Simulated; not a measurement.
# BWS6: a trial structure relaxed, part 2 of 2

Where does BWS6 go from the start given, ZrTiF6 type (Fm-3m, No. 225)?

DFT PBE, scalar-relativistic, plane waves, PAW. Earlier steps stand in the parts before.

### 4 The relaxation

File input.yaml:

```yaml
crystal:
  lattice:
    - [0.0, 4.4373714422, 4.4373714422]
    - [4.4373714422, 0.0, 4.4373714422]
    - [4.4373714422, 4.4373714422, 0.0]
  atoms:
    - { symbol: B, position: [0.0, 0.0, 0.0] }
    - { symbol: W, position: [0.5, 0.5, 0.5] }
    - { symbol: S, position: [0.2340117024, 0.2340117024, 0.7659882976] }
    - { symbol: S, position: [0.7659882976, 0.7659882976, 0.2340117024] }
    - { symbol: S, position: [0.7659882976, 0.2340117024, 0.2340117024] }
    - { symbol: S, position: [0.2340117024, 0.7659882976, 0.7659882976] }
    - { symbol: S, position: [0.2340117024, 0.7659882976, 0.2340117024] }
    - { symbol: S, position: [0.7659882976, 0.2340117024, 0.7659882976] }
basis:
  ecutwfc: 420
kpoints:
  mp_grid: { grid: [8, 8, 8] }
hamiltonian:
  xc: pbe
scf:
  occupations: { method: gaussian, width: 0.1 }
output:
  forces: true
  stress: true
  eigenvalues: true
relax:
  adjacent_minimum: "off"
  f_tol: 0.01
  max_steps: 80
  cell: { stress_tol: 0.05 }
```

The run is started by

```bash
$ dft run input.yaml --threads 1 --pin off --max-ram 2560MiB --backend cpu --events-out ev --progress --plain --runs-dir out
```

The log of the run:

```text
Warning: RAYON_NUM_THREADS=1 ignored (pool sized by the plan → 1); use --threads N
Engine: dft, aarch64-unknown-linux-gnu
Pseudopotentials: kind: paw
Pseudopotential: B, paw, valence charge 3, recommended cutoff 420 eV (normal), B.paw
Pseudopotential: W, paw, valence charge 14, recommended cutoff 420 eV (normal), W.paw
Pseudopotential: S, paw, valence charge 6, recommended cutoff 420 eV (normal), S.paw
Functional definition: PBE
  parameter kappa = 0.804
  parameter beta = 0.06672455060314922
  exchange = pbe_x(kappa = kappa, mu = beta*pi^2/3)
  correlation = pbe_c(beta = beta)
Crystal: 8 atoms, lattice volume = 174.746 Å³
Basis set: ecut = 420 eV, 3479 PW (Γ), exchange–correlation on 90×90×90 points (8 copies of the dense FFT grid, shifted against one another)
Bands: 35, of which v1, the nominal top of the filled ones, is band 27 counted from 1 (26 counted from 0)
Symmetry: 48 space group operations
Space group: Fm-3m (ITA 225), of the structure as read, at distance tolerance 5.6e-5 Å
k-points: 29 of 512
Non-local potential: B, projectors of the file, l = 0: 2, l = 1: 2, l = 2: 1
Non-local potential: W, projectors of the file, l = 0: 3, l = 1: 2, l = 2: 2, l = 3: 1
Non-local potential: S, projectors of the file, l = 0: 2, l = 1: 2, l = 2: 2
PAW form: soft (Blöchl's): semilocal exchange-correlation on the pseudo side does not see the compensation charge
PAW one-centre angular grid: B, 110 points (default); XC on 64 Gauss nodes
PAW one-centre angular grid: W, 590 points (default); XC on 64 Gauss nodes
PAW one-centre angular grid: S, 110 points (default); XC on 64 Gauss nodes
Initial density: superposition of atomic densities (neutral atoms: chi_scale 0, normalization atom), corrected by the library's trained network
Initial wavefunctions: pseudopotential atomic-orbital guess
Functional: x = pbe(κ = 0.804, μ = 0.2195149727645171), c = pbe(β = 0.06672455060314922)
SCF iter   1: F=—  HF=-15948.664158 eV  |F-HF|=—  |Δ(HF+E_count)|=         —  Δρ=3.91e-3  dr2=4.89e-2  ethr=1.77e-3  ⟨swp⟩=7.0  Hψ=4803  notcnv=0
preconditioner: auto → LDOS  [metal: Δε(μ)=0.011 eV  Ē_g=7.881 eV  σ=0.100 eV  W_gap=0.06  n_scr=26 (ndim 8)  ℏωp=18.8 eV  f_vac=0.096  D(μ)=5.07/eV (n_scr^D=26)  β→1.0]
SCF iter   2: F=—  HF=-15948.668232 eV  |F-HF|=—  |Δ(HF+E_count)|=   4.07e-3  Δρ=2.66e-3  dr2=3.84e-2  ethr=9.24e-5  ⟨swp⟩=2.0  Hψ=1717  notcnv=0  defer=4
SCF iter   3: F=—  HF=-15948.664080 eV  |F-HF|=—  |Δ(HF+E_count)|=   4.15e-3  Δρ=3.00e-4  dr2=1.19e-4  ethr=7.24e-5  ⟨swp⟩=1.5  Hψ=1006  notcnv=0  defer=4
SCF iter   4: F=—  HF=-15948.664253 eV  |F-HF|=—  |Δ(HF+E_count)|=   1.73e-4  Δρ=8.53e-5  dr2=9.14e-6  ethr=2.24e-7  ⟨swp⟩=2.3  Hψ=1624  notcnv=0  defer=4
SCF iter   5: F=—  HF=-15948.664312 eV  |F-HF|=—  |Δ(HF+E_count)|=   5.89e-5  Δρ=2.38e-5  dr2=1.43e-6  ethr=1.72e-8  ⟨swp⟩=2.3  Hψ=1655  notcnv=0  defer=4
SCF iter   6: F=—  HF=-15948.664312 eV  |F-HF|=—  |Δ(HF+E_count)|=   5.06e-8  Δρ=7.57e-6  dr2=1.86e-7  ethr=2.70e-9  ⟨swp⟩=2.0  Hψ=1492  notcnv=0  defer=4
SCF iter   7: F=-15948.664312 eV  HF=-15948.664312 eV  |F-HF|=1.78e-9  |Δ(HF+E_count)|=   9.83e-9  Δρ=1.08e-6  dr2=1.64e-9  ethr=1.89e-10  ⟨swp⟩=9.6  Hψ=4217  notcnv=0
SCF 1 converged in 7 iterations: F = -15948.664312 eV  dr2 = 1.64e-9
relax step   1: F+E_penalty+E_count = -15948.66431162 eV  Δ(F+E_penalty+E_count) = +0.000e0 eV  max|allowed force component| = 6.694e-2 eV/Å  Δτ_max = 0.0000 Å  P = -0.178 GPa  Ω = 174.746 Å³  (7 SCF iters, dr2 threshold 1.00e-7 eV, accepted)
Crystal: 8 atoms, lattice volume = 174.307 Å³
Initial density: handed on by an earlier stage of this run
Initial wavefunctions: those handed on with the density
iter 1 solved again at ethr=1.94e-6 eV; its pass at ethr=3.10e-3 eV (dr2=1.03e-3 eV) is discarded
SCF iter   1: F=—  HF=-15948.665049 eV  |F-HF|=—  |Δ(HF+E_count)|=         —  Δρ=3.96e-4  dr2=1.03e-3  ethr=1.94e-6  ⟨swp⟩=2.1  Hψ=4241  notcnv=0
preconditioner: auto → LDOS  [metal: Δε(μ)=0.002 eV  Ē_g=7.873 eV  σ=0.100 eV  W_gap=0.01  n_scr=26 (ndim 8)  ℏωp=18.9 eV  f_vac=0.094  D(μ)=5.49/eV (n_scr^D=50)  β→1.0]
SCF iter   2: F=—  HF=-15948.664966 eV  |F-HF|=—  |Δ(HF+E_count)|=   8.24e-5  Δρ=2.28e-4  dr2=3.47e-4  ethr=1.94e-6  ⟨swp⟩=2.0  Hψ=1329  notcnv=0
SCF iter   3: F=—  HF=-15948.664916 eV  |F-HF|=—  |Δ(HF+E_count)|=   4.99e-5  Δρ=4.48e-5  dr2=7.54e-6  ethr=6.55e-7  ⟨swp⟩=2.0  Hψ=1331  notcnv=0
SCF iter   4: F=—  HF=-15948.664971 eV  |F-HF|=—  |Δ(HF+E_count)|=   5.51e-5  Δρ=1.12e-5  dr2=1.93e-7  ethr=5.28e-10  ⟨swp⟩=5.2  Hψ=5055  notcnv=0
SCF iter   5: F=-15948.664971 eV  HF=-15948.664971 eV  |F-HF|=6.18e-9  |Δ(HF+E_count)|=   6.22e-8  Δρ=2.47e-6  dr2=1.69e-8  ethr=3.64e-10  ⟨swp⟩=2.0  Hψ=3608  notcnv=0
SCF 2 converged in 5 iterations: F = -15948.664971 eV  dr2 = 1.69e-8
relax step   2: F+E_penalty+E_count = -15948.66497143 eV  Δ(F+E_penalty+E_count) = -6.598e-4 eV  max|allowed force component| = 7.330e-3 eV/Å  Δτ_max = 0.0027 Å  P = +0.096 GPa  Ω = 174.307 Å³  energy of the carried Pulay correction = +6.122e-5 eV  (5 SCF iters, dr2 threshold 2.80e-7 eV, accepted)
Crystal: 8 atoms, lattice volume = 174.475 Å³
iter 1 solved again at ethr=7.61e-8 eV; its pass at ethr=3.10e-3 eV (dr2=4.03e-5 eV) is discarded
SCF iter   1: F=—  HF=-15948.664953 eV  |F-HF|=—  |Δ(HF+E_count)|=         —  Δρ=8.36e-5  dr2=3.78e-5  ethr=7.61e-8  ⟨swp⟩=2.2  Hψ=4720  notcnv=0
preconditioner: auto → LDOS  [metal: Δε(μ)=0.002 eV  Ē_g=7.869 eV  σ=0.100 eV  W_gap=0.01  n_scr=26 (ndim 8)  ℏωp=18.9 eV  f_vac=0.095  D(μ)=5.44/eV (n_scr^D=50)  β→1.0]
SCF iter   2: F=—  HF=-15948.664925 eV  |F-HF|=—  |Δ(HF+E_count)|=   2.76e-5  Δρ=4.13e-5  dr2=8.98e-6  ethr=7.13e-8  ⟨swp⟩=2.5  Hψ=1622  notcnv=0
SCF iter   3: F=—  HF=-15948.665007 eV  |F-HF|=—  |Δ(HF+E_count)|=   8.23e-5  Δρ=6.60e-6  dr2=2.01e-7  ethr=1.69e-8  ⟨swp⟩=2.4  Hψ=1340  notcnv=0
SCF iter   4: F=-15948.665007 eV  HF=-15948.665007 eV  |F-HF|=4.57e-9  |Δ(HF+E_count)|=   2.52e-8  Δρ=2.19e-6  dr2=1.25e-8  ethr=4.36e-11  ⟨swp⟩=5.6  Hψ=4029  notcnv=0
SCF 3 converged in 4 iterations: F = -15948.665007 eV  dr2 = 1.25e-8
relax step   3: F+E_penalty+E_count = -15948.66500734 eV  Δ(F+E_penalty+E_count) = -3.592e-5 eV  max|allowed force component| = 2.111e-3 eV/Å  Δτ_max = 0.0002 Å  P = +0.011 GPa  Ω = 174.475 Å³  energy of the carried Pulay correction = +3.789e-5 eV  (4 SCF iters, dr2 threshold 2.31e-8 eV, accepted)
Initial wavefunctions: pseudopotential atomic-orbital guess (no wavefunctions were taken with the density)
iter 1 solved again at ethr=2.83e-7 eV; its pass at ethr=3.10e-3 eV (dr2=1.50e-4 eV) is discarded
SCF iter   1: F=—  HF=-15948.664917 eV  |F-HF|=—  |Δ(HF+E_count)|=         —  Δρ=2.91e-6  dr2=1.13e-8  ethr=2.83e-7  ⟨swp⟩=3.3  Hψ=7544  notcnv=0
eigensolver tolerance schedule: the retry pair's looser diagonalisation over-reported the residual by 13335.38 of it (diagonalisation noise at an unbounded share of the residual, at the tolerance the schedule requests for it); recorded, not acted on — ethr = c·dr2/N_el stays at c = 1.0e-1
preconditioner: auto → LDOS  [metal: Δε(μ)=0.002 eV  Ē_g=7.869 eV  σ=0.100 eV  W_gap=0.01  n_scr=26 (ndim 8)  ℏωp=18.9 eV  f_vac=0.094  D(μ)=5.45/eV (n_scr^D=50)  β→1.0]
SCF iter   2: F=—  HF=-15948.664964 eV  |F-HF|=—  |Δ(HF+E_count)|=   4.72e-5  Δρ=1.23e-6  dr2=4.37e-9  ethr=2.13e-11  ⟨swp⟩=4.1  Hψ=2882  notcnv=0
SCF iter   3: F=—  HF=-15948.664964 eV  |F-HF|=—  |Δ(HF+E_count)|=  8.86e-10  Δρ=3.74e-7  dr2=3.21e-10  ethr=8.24e-12  ⟨swp⟩=2.0  Hψ=1507  notcnv=0
SCF iter   4: F=—  HF=-15948.664964 eV  |F-HF|=—  |Δ(HF+E_count)|=  7.46e-11  Δρ=2.59e-7  dr2=1.44e-10  ethr=1.00e-12  ⟨swp⟩=7.1  Hψ=4506  notcnv=0
SCF iter   5: F=-15948.664964 eV  HF=-15948.664964 eV  |F-HF|=9.09e-12  |Δ(HF+E_count)|=  3.46e-11  Δρ=9.95e-8  dr2=1.63e-11  ethr=1.00e-12  ⟨swp⟩=4.5  Hψ=3348  notcnv=0
SCF 4 converged in 5 iterations: F = -15948.664964 eV  dr2 = 1.63e-11
relax step   4: F+E_penalty+E_count = -15948.66496429 eV  Δ(F+E_penalty+E_count) = +4.305e-5 eV  max|allowed force component| = 2.081e-3 eV/Å  Δτ_max = 0.0000 Å  P = +0.011 GPa  Ω = 174.475 Å³  stress off target by 1.10e-2 GPa  SCF on the basis re-selected at this cell (its energy is not comparable with the rows above)  (5 SCF iters)
basis re-selected at this cell: Δ(F+E_penalty+E_count) = +4.305e-5 eV, ΔP = -0.000 GPa vs the last step (what re-selecting the basis moved, of the pressure what is left beyond the Pulay correction that the steps carried, after the strain that the cell walked since its last selection, with what the two solves' SCF thresholds leave and, on support functions, any second-order correction that the steps lacked; it is no measure of the basis error at this ecutwfc). This SCF's stress stands 1.10e-2 GPa from its target on what of the cell is left free (relax.cell.stress_tol is 5.00e-2 GPa) and its largest allowed force component is 2.08e-3 eV/Å (relax.f_tol is 1.00e-2 eV/Å): within both
SCF converged after 5 iterations
Free energy (F): -15948.664964 eV
Harris-Foulkes:  -15948.664964 eV  (|F-HF|=9.09e-12)
Internal energy: -15948.637730 eV  (E = F + TS)
E sigma→0 (E₀):  -15948.651347 eV
Entropy (-TS):   -0.027234 eV (-3.404 meV/atom)
Fermi energy:    5.319422 eV
--- Per-component energies (eV) ---
  E_band       = -365.159884
  E_kinetic    = 1127.315763
  E_local      = -2704.137823  (includes V_loc(G=0)·N_el)
  E_nonlocal   = 183.632228
  E_hartree    = 987.976055
  E_xc         = -874.144909
  E_vxc        = -791.492208  (∫ρ·V_xc dr)
  E_paw        = -12241.773742  (= ΣΔE_a)
  E_vpaw       = -156.429858  (= ΣTr[D̂ρ^β])
  E_aug_tail   = -0.000049  (compensation charges beyond the density's cutoff)
  E_ewald      = -2427.505252
  E_smearing   = -0.027234  (= −TS)
  E_closure    = -0.000000  (closes the sum)
  Σ components = -15948.664964   (vs F -15948.664964, Δ=0.00e0)
--- Forces (eV/Å), atoms counted from 1 ---
  atom   1  B      0.00000000    -0.00000000     0.00000000
  atom   2  W      0.00000000    -0.00000000    -0.00000000
  atom   3  S     -0.00000000    -0.00000000     0.00208055
  atom   4  S      0.00000000     0.00000000    -0.00208055
  atom   5  S      0.00208055    -0.00000000    -0.00000000
  atom   6  S     -0.00208055    -0.00000000     0.00000000
  atom   7  S     -0.00000000     0.00208055    -0.00000000
  atom   8  S      0.00000000    -0.00208055     0.00000000
  max |Σ_I F_I| component: 4.55e-17 eV/Å
--- Stress (GPa, compression-positive) ---
        0.011041       0.000000       0.000000
        0.000000       0.011041      -0.000000
        0.000000      -0.000000       0.011041
  P = ⅓ Tr σ = 0.0110 GPa (0.110 kbar)
--- Band table (eV; the first three rows and the last of 29) ---
  k-point 0: bands = ["-69.7418", "-33.9740", "-33.9740", "-33.9740", "-9.8806", "-7.2559", "-7.2559", "-7.2559", "-6.4926", "-6.4926", "-3.9520", "-0.2818", "-0.2818", "-0.2818", "0.6299", "0.6299", "0.6299", "1.7691", "1.7691", "4.5357", "4.5357", "4.5357", "4.8516", "4.8516", "4.8516", "5.3852", "5.3852", "5.3852", "5.7900", "6.3881", "6.3881", "6.3881", "9.9361", "10.4947", "10.4947"]
  k-point 1: bands = ["-69.7418", "-33.9740", "-33.9740", "-33.9740", "-9.8368", "-7.4001", "-7.2858", "-7.2858", "-6.4543", "-6.4543", "-3.7523", "-0.4114", "-0.3880", "-0.3880", "0.7007", "0.7098", "0.7098", "1.9629", "1.9629", "4.1329", "4.1329", "4.2551", "4.5862", "4.8612", "4.8612", "5.7088", "5.7633", "5.7633", "6.1092", "6.2423", "6.2423", "6.2959", "9.3433", "9.3433", "10.0936"]
  k-point 2: bands = ["-69.7418", "-33.9740", "-33.9740", "-33.9740", "-9.7158", "-7.7293", "-7.3487", "-7.3487", "-6.3707", "-6.3707", "-3.2567", "-0.7607", "-0.5993", "-0.5993", "0.9169", "0.9456", "0.9456", "2.3914", "2.3914", "3.3997", "3.4779", "3.4779", "4.7324", "5.0303", "5.0303", "5.8596", "5.8596", "6.0529", "6.0531", "6.2245", "6.2245", "6.7508", "8.3199", "8.3199", "9.8412"]
  k-point 28: bands = ["-69.7418", "-33.9740", "-33.9740", "-33.9740", "-9.4788", "-7.9076", "-7.3877", "-7.3877", "-6.9103", "-6.3213", "-2.6032", "-1.0978", "0.1973", "0.1973", "1.1492", "1.1492", "1.5455", "2.1402", "2.5653", "2.8898", "3.2516", "3.2516", "3.6884", "3.6884", "4.0953", "4.1942", "5.3184", "5.3184", "6.3918", "6.9410", "6.9410", "7.4119", "7.7481", "10.7801", "10.7801"]
--- Relaxed structure (3 steps of the walk, 3 accepted, 1 SCFs on fresh bases) ---
  F+E_penalty+E_count = -15948.66496429 eV   max|allowed force component| = 2.081e-3 eV/Å   (the final SCF, on the basis selected at the relaxed cell)
  cell:  # Å, volume = 174.4745 Å³
    - [-4.961270200584519e-34, 4.435071823765617, 4.435071823765617]
    - [4.435071823765617, -7.925691966793062e-34, 4.435071823765617]
    - [4.435071823765617, 4.435071823765617, 2.271769630486799e-34]
  atoms:
    - { symbol: B, position: [3.435951497226511e-21, 1.8706847040455668e-20, 7.253675383033836e-21] }
    - { symbol: W, position: [0.5, 0.5, 0.5] }
    - { symbol: S, position: [0.23429186584441694, 0.23429186584441694, 0.765708134155583] }
    - { symbol: S, position: [0.7657081341555831, 0.7657081341555831, 0.23429186584441686] }
    - { symbol: S, position: [0.765708134155583, 0.23429186584441697, 0.23429186584441697] }
    - { symbol: S, position: [0.23429186584441686, 0.7657081341555831, 0.7657081341555831] }
    - { symbol: S, position: [0.23429186584441697, 0.765708134155583, 0.23429186584441697] }
    - { symbol: S, position: [0.7657081341555831, 0.23429186584441686, 0.7657081341555831] }
```

It took 49 s on 1 thread of Arm Neoverse V1, shared host; peak memory 0.5 GiB.

Step by step:

```
step  E - E(step 1) (eV/cell)  largest force component (eV/Å)  pressure (GPa)  volume (Å³)
   1                   0.0000                          0.0669           -0.18       174.75
   2                  -0.0007                          0.0073            0.10       174.31
   3                  -0.0007                          0.0021            0.01       174.47
   4                  -0.0007                          0.0021            0.01       174.47
```

Step 1 is the start. Step 4 repeats the geometry before it on a plane-wave basis chosen anew for that cell, so its energy need not be comparable with the rows above.

Lengths and angles in the start's conventional setting:

|  | before | after | change |
| --- | --- | --- | --- |
| a (Å) | 8.875 | 8.870 | -0.1 % |
| b (Å) | 8.875 | 8.870 | -0.1 % |
| c (Å) | 8.875 | 8.870 | -0.1 % |
| volume (Å³/atom) | 21.84 | 21.81 | -0.2 % |
| shortest distance (Å) | 2.077 | 2.078 | +0.1 % |
| space group (0.01 Å) | Fm-3m | Fm-3m | same |

The run keeps the 48 symmetry operations of the start, so it could not have lowered the symmetry.

### 5 Results

The summary covers parts 1 to 2. Changes of volume or cell count from the first structure of part 1.

Formation energies count from the elements, computed with the same settings in runs not shown here.

| quantity | value |
| --- | --- |
| cell (conventional) | a = 8.870 Å, b = 8.870 Å, c = 8.870 Å, α = 90.00°, β = 90.00°, γ = 90.00° |
| space group | Fm-3m (No. 225) |
| volume | 21.81 Å³/atom |
| gap on the mesh | none (metal) |
| formation energy from the elements | +0.556 eV/atom |

What this shows: The space group stayed Fm-3m, and from the first guess the volume went from 25.05 to 21.81 Å³/atom. The formation energy of +0.56 eV/atom is positive, so the elements lie lower than this structure; another structure of the compound can lie lower. Spin-orbit coupling is left out for W. Spin polarisation is off in the runs that give these values; a magnetic solution could lie lower.
